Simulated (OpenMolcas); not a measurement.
# Dy³⁺ with 6 ligands (oxide): CASSCF levels and susceptibility, part 2 of 2

Which state of Dy³⁺ lies lowest among these ligands, how large is the field, and what χT follows?

OpenMolcas 26.06; ANO-RCC-VDZP, DKH2, active space 9 electrons in 7 orbitals (4f), orbitals: highest spin of each parity. Surroundings: 6 ligands (oxide) in trigonal prism coordination (D3h) at 2.45 Å, a polar angle of 47.6° against the regular 49.1°. A charge of +1.5 e stands 2.8 Å behind each ligand. Ligand basis ANO-RCC-VDZP. Earlier steps stand in the parts before.

**6. RASSI: spin-orbit coupling between the states**

The input, a.inp:

```
&RASSI
NrOfJobIphs=3 21 108 40
1 2 3 4 5 6 7 8 9 10 11 12 13 14 15 16 17 18 19 20 21
1 2 3 4 5 6 7 8 9 10 11 12 13 14 15 16 17 18 19 20 21 22 23 24 25 26 27
28 29 30 31 32 33 34 35 36 37 38 39 40 41 42 43 44 45 46 47 48 49 50 51
52 53 54 55 56 57 58 59 60 61 62 63 64 65 66 67 68 69 70 71 72 73 74 75
76 77 78 79 80 81 82 83 84 85 86 87 88 89 90 91 92 93 94 95 96 97 98 99
100 101 102 103 104 105 106 107 108
1 2 3 4 5 6 7 8 9 10 11 12 13 14 15 16 17 18 19 20 21 22 23 24 25 26 27
28 29 30 31 32 33 34 35 36 37 38 39 40
IphNames
JOB001
JOB002
JOB003
EJob
SpinOrbit
DIPRint=1.0
SOCoupling=1000.0
Subsets=2
Property=9
'ANGMOM' 1 'ANGMOM' 2 'ANGMOM' 3 'MLTPL  1' 1 'MLTPL  1' 2 'MLTPL  1' 3
'AMFI' 1 'AMFI' 2 'AMFI' 3
SOProperty=3
'ANGMOM' 1 'ANGMOM' 2 'ANGMOM' 3
```

The program printed:

```text
SPIN-FREE ENERGIES:
  (Shifted by EMIN (a.u.) =     -12599.1008561095)

 SF State       Relative EMIN(au)   Rel lowest level(eV)    D:o, cm**(-1)

     1             0.0000000000        0.0000000000              0.0000
     2             0.0000000000        0.0000000000              0.0000
     3             0.0006590497        0.0179336548            144.6447
     4             0.0006590497        0.0179336548            144.6447
     5             0.0017158833        0.0466915623            376.5928
     6             0.0017952885        0.0488522884            394.0203
     7             0.0030594437        0.0832517045            671.4703
     8             0.0030594437        0.0832517045            671.4703
     9             0.0040628229        0.1105550429            891.6866
    10             0.0040628234        0.1105550561            891.6867
    11             0.0044329099        0.1206256234            972.9113
    12             0.0356990062        0.9714194454           7835.0262
    13             0.0356990062        0.9714194454           7835.0262
    14             0.0357429934        0.9726163990           7844.6803
    15             0.0357647029        0.9732071447           7849.4450
    16             0.0357647029        0.9732071447           7849.4450
    17             0.0370147135        1.0072216664           8123.7906
    18             0.0370481600        1.0081317901           8131.1312
    22             0.1136597531        3.0928394422          24945.4324
    23             0.1136597628        3.0928397054          24945.4345
    24             0.1137057464        3.0940909849          24955.5268
    25             0.1137057464        3.0940909849          24955.5268
    26             0.1141024148        3.1048848798          25042.5854
    27             0.1141024148        3.1048848798          25042.5854
    28             0.1145655090        3.1174863152          25144.2228
    29             0.1145885457        3.1181131758          25149.2788
    30             0.1149866830        3.1289470438          25236.6599
    31             0.1149866830        3.1289470438          25236.6599
    32             0.1155728793        3.1448982574          25365.3151
    33             0.1155728793        3.1448982574          25365.3151
    34             0.1156074617        3.1458392940          25372.9050
    35             0.1156074617        3.1458392940          25372.9050
    36             0.1157532530        3.1498064761          25404.9025
    37             0.1157937505        3.1509084688          25413.7907
    38             0.1158136945        3.1514511733          25418.1679
    39             0.1158997672        3.1537933315          25437.0587
    40             0.1158997672        3.1537933315          25437.0587
    41             0.1159026406        3.1538715212          25437.6893
    42             0.1159026406        3.1538715212          25437.6893
    43             0.1159483820        3.1551162081          25447.7284
Eigenvalues of complex Hamiltonian:
   -----------------------------------
  (Shifted by EMIN (a.u.) =     -12599.1008561095)

 SO State       Relative EMIN(au)   Rel lowest level(eV)    D:o, cm**(-1)

     1            -0.0290562410        0.0000000000              0.0000
     2            -0.0290562410        0.0000000000              0.0000
     3            -0.0286397711        0.0113327229             91.4046
     4            -0.0286397711        0.0113327229             91.4046
     5            -0.0280318570        0.0278749072            224.8263
     6            -0.0280318570        0.0278749072            224.8263
     7            -0.0273064472        0.0476143136            384.0353
     8            -0.0273064472        0.0476143136            384.0353
     9            -0.0265539145        0.0680917729            549.1972
    10            -0.0265539145        0.0680917729            549.1972
    11            -0.0258682125        0.0867506725            699.6914
    12            -0.0258682125        0.0867506725            699.6914
    13            -0.0253456707        0.1009697602            814.3760
    14            -0.0253456707        0.1009697602            814.3760
    15            -0.0250618926        0.1086917571            876.6581
    16            -0.0250618926        0.1086917571            876.6581
    17            -0.0127403789        0.4439772239           3580.9178
    18            -0.0127403789        0.4439772239           3580.9178
    19            -0.0120901292        0.4616714199           3723.6311
    20            -0.0120901292        0.4616714199           3723.6311
    21            -0.0113558052        0.4816533955           3884.7966
    22            -0.0113558052        0.4816533955           3884.7966
    23            -0.0106838473        0.4999383000           4032.2743
    24            -0.0106838473        0.4999383000           4032.2743
    25            -0.0101248130        0.5151503975           4154.9682
    26            -0.0101248130        0.5151503975           4154.9682
    27            -0.0097139121        0.5263315812           4245.1505
    28            -0.0097139121        0.5263315812           4245.1505
    29            -0.0094920124        0.5323697799           4293.8519
    30            -0.0094920124        0.5323697799           4293.8519
    31            -0.0009707603        0.7642448619           6164.0505
    32            -0.0009707603        0.7642448619           6164.0505
    33            -0.0000552010        0.7891585002           6364.9926
    34            -0.0000552010        0.7891585002           6364.9926
    35             0.0006943055        0.8095536121           6529.4902
    36             0.0006943055        0.8095536121           6529.4902
    37             0.0012409493        0.8244285470           6649.4647
    38             0.0012409493        0.8244285470           6649.4647
    39             0.0015861988        0.8338232637           6725.2382
    40             0.0015861988        0.8338232637           6725.2382
    41             0.0017539260        0.8383873543           6762.0500
Weights of the five most important spin-orbit-free states for each spin-orbit state.

 SO State  Total energy (au)           Spin-free states, spin, and weights
 -------------------------------------------------------------------------------------------------------
    1        -0.029056       2 2.5  0.4746    1 2.5  0.4746   23 1.5  0.0245   22 1.5  0.0245  154 0.5  0.0006
    2        -0.029056       2 2.5  0.4746    1 2.5  0.4746   23 1.5  0.0245   22 1.5  0.0245  154 0.5  0.0006
    3        -0.028640       3 2.5  0.3074    4 2.5  0.3074    2 2.5  0.1672    1 2.5  0.1672   24 1.5  0.0193
    4        -0.028640       3 2.5  0.3074    4 2.5  0.3074    1 2.5  0.1672    2 2.5  0.1672   24 1.5  0.0193
    5        -0.028032       3 2.5  0.2357    4 2.5  0.2357    5 2.5  0.1870    6 2.5  0.1855    1 2.5  0.0525
    6        -0.028032       3 2.5  0.2357    4 2.5  0.2357    5 2.5  0.1870    6 2.5  0.1855    1 2.5  0.0525
    7        -0.027306       5 2.5  0.2356    6 2.5  0.2315    3 2.5  0.1201    4 2.5  0.1201    7 2.5  0.1071
    8        -0.027306       5 2.5  0.2356    6 2.5  0.2315    3 2.5  0.1201    4 2.5  0.1201    7 2.5  0.1071
    9        -0.026554       7 2.5  0.1954    8 2.5  0.1954    5 2.5  0.1788    6 2.5  0.1640    9 2.5  0.0603
   10        -0.026554       7 2.5  0.1954    8 2.5  0.1954    5 2.5  0.1788    6 2.5  0.1640    9 2.5  0.0603
   11        -0.025868       7 2.5  0.1942    8 2.5  0.1942    9 2.5  0.1502   10 2.5  0.1502    6 2.5  0.0917
   12        -0.025868       7 2.5  0.1942    8 2.5  0.1942    9 2.5  0.1502   10 2.5  0.1502    6 2.5  0.0917
```

Time for these steps: 2.7 min (1 thread of Arm Neoverse V1, shared host).

Spin-free states, with their symmetry labels:

| state | degeneracy | E (cm-1) |
| --- | --- | --- |
| 6E | 2 | 0 |
| 6E | 2 | 145 |
| 6A2 | 1 | 377 |
| 6A1 | 1 | 394 |
| 6E | 2 | 671 |
| 6E | 2 | 892 |
| 6A2 | 1 | 973 |
| 6E | 2 | 7835 |
| 6A2 | 1 | 7845 |
| 6E | 2 | 7849 |
| 6A2 | 1 | 8124 |
| 6A1 | 1 | 8131 |
| quartet | 2 | 24945 |
| 4E | 2 | 24956 |
| 4E | 2 | 25043 |
| 4A1 | 1 | 25144 |
| 4A2 | 1 | 25149 |
| 4E | 2 | 25237 |
| 4E | 2 | 25365 |
| 4E | 2 | 25373 |
| 4A1 | 1 | 25405 |
| 4A1 | 1 | 25414 |
| 4A2 | 1 | 25418 |
| 4E | 2 | 25437 |

With spin-orbit coupling:

```json
{"E (cm-1)": "0.0", "Degeneracy": "2", "Label": "E3/2", "2S+1": "6", "g": "0.00 0.00 19.89"}
{"E (cm-1)": "91.4", "Degeneracy": "2", "Label": "E1/2", "2S+1": "6", "g": "0.00 0.00 17.20"}
{"E (cm-1)": "224.8", "Degeneracy": "2", "Label": "E1/2", "2S+1": "6", "g": "0.00 0.00 14.49"}
{"E (cm-1)": "384.0", "Degeneracy": "2", "Label": "E3/2", "2S+1": "6", "g": "0.00 0.00 11.77"}
{"E (cm-1)": "549.2", "Degeneracy": "2", "Label": "E1/2", "2S+1": "6", "g": "0.56 0.56 9.06"}
{"E (cm-1)": "699.7", "Degeneracy": "2", "Label": "E1/2", "2S+1": "6", "g": "0.56 0.56 6.41"}
{"E (cm-1)": "814.4", "Degeneracy": "2", "Label": "E3/2", "2S+1": "6", "g": "0.00 0.00 3.83"}
{"E (cm-1)": "876.7", "Degeneracy": "2", "Label": "E1/2", "2S+1": "6", "g": "1.27 10.57 10.57"}
{"E (cm-1)": "3581", "Degeneracy": "2", "Label": "E1/2", "2S+1": "6", "g": "0.00 0.00 16.63"}
{"E (cm-1)": "3724", "Degeneracy": "2", "Label": "E1/2", "2S+1": "6", "g": "0.00 0.00 14.02"}
{"E (cm-1)": "3885", "Degeneracy": "2", "Label": "E3/2", "2S+1": "6", "g": "0.00 0.00 11.36"}
{"E (cm-1)": "4032", "Degeneracy": "2", "Label": "E1/2", "2S+1": "6", "g": "0.13 0.13 8.72"}
{"E (cm-1)": "4155", "Degeneracy": "2", "Label": "E1/2", "2S+1": "6", "g": "0.13 0.13 6.14"}
{"E (cm-1)": "4245", "Degeneracy": "2", "Label": "E3/2", "2S+1": "6", "g": "0.00 0.00 3.64"}
{"E (cm-1)": "4294", "Degeneracy": "2", "Label": "E1/2", "2S+1": "6", "g": "1.20 8.83 8.83"}
{"E (cm-1)": "6164", "Degeneracy": "2", "Label": "E1/2", "2S+1": "6", "g": "0.00 0.00 13.34"}
{"E (cm-1)": "6365", "Degeneracy": "2", "Label": "E3/2", "2S+1": "6", "g": "0.00 0.00 10.80"}
{"E (cm-1)": "6529", "Degeneracy": "2", "Label": "E1/2", "2S+1": "6", "g": "0.24 0.24 8.20"}
{"E (cm-1)": "6649", "Degeneracy": "2", "Label": "E1/2", "2S+1": "6", "g": "0.25 0.25 5.73"}
{"E (cm-1)": "6725", "Degeneracy": "2", "Label": "E3/2", "2S+1": "6", "g": "0.00 0.00 3.37"}
{"E (cm-1)": "6762", "Degeneracy": "2", "Label": "E1/2", "2S+1": "6", "g": "1.11 7.00 7.00"}
{"E (cm-1)": "8186", "Degeneracy": "2", "Label": "E3/2", "2S+1": "6", "g": "0.00 0.00 9.96"}
{"E (cm-1)": "8410", "Degeneracy": "2", "Label": "E1/2", "2S+1": "6", "g": "0.23 0.23 7.51"}
{"E (cm-1)": "8551", "Degeneracy": "2", "Label": "E1/2", "2S+1": "6", "g": "0.24 0.24 5.08"}
```

The table of states holds 24 of 107 computed; the rest, higher up, is left out. Labels of spin-orbit levels are those of the rotation subgroup (D3 for D3h). Principal g values are given for doublets only; a zero marks a field direction without first-order Zeeman splitting.

Powder χT (cm³ K/mol): 12.41 at 2 K, 12.49 at 5 K, 12.62 at 10 K, 12.87 at 20 K, 13.36 at 50 K, 13.63 at 100 K, 13.75 at 150 K, 13.82 at 200 K, 13.87 at 250 K, 13.90 at 300 K.

The orbitals of the open shell are 100 to 100 % metal; the Mulliken charge of the metal is +2.54 e.

Stevens parameters of the J = 15/2 multiplet, 877 cm⁻¹ wide (cm⁻¹): B20 = -5.341e+00, B40 = 6.814e-03, B60 = -6.773e-06, B66 = -3.737e-05.

**7. What came out**

This closing draws on all 2 parts.

| quantity | value |
| --- | --- |
| method | CASSCF |
| spin-free ground state | 6E, 2-fold in its orbital part |
| first state of the same spin within the active space | 6E at 145 cm⁻¹ |
| lowest level | 2-fold E3/2, g = 0.00, 0.00, 19.89 |
| next level | 91.4 cm⁻¹ |
| χT at 300 K | 13.90 cm³ K/mol |
| effective moment at 300 K | 10.55 μB |

What this shows: The spin-free ground state (6E) is 2-fold and keeps the highest spin of the shell. The quartets, doublets rest on orbitals optimised for another spin in at least one step, which raises them against the optimised states. Not all states of the active space went into the spin-orbit step. High states of lower spin are left out of the spin-orbit mixing, and CASSCF puts spin-flip levels too high. Bare point charges leave oxide and sulfide ligands too diffuse, so the field comes out too small.
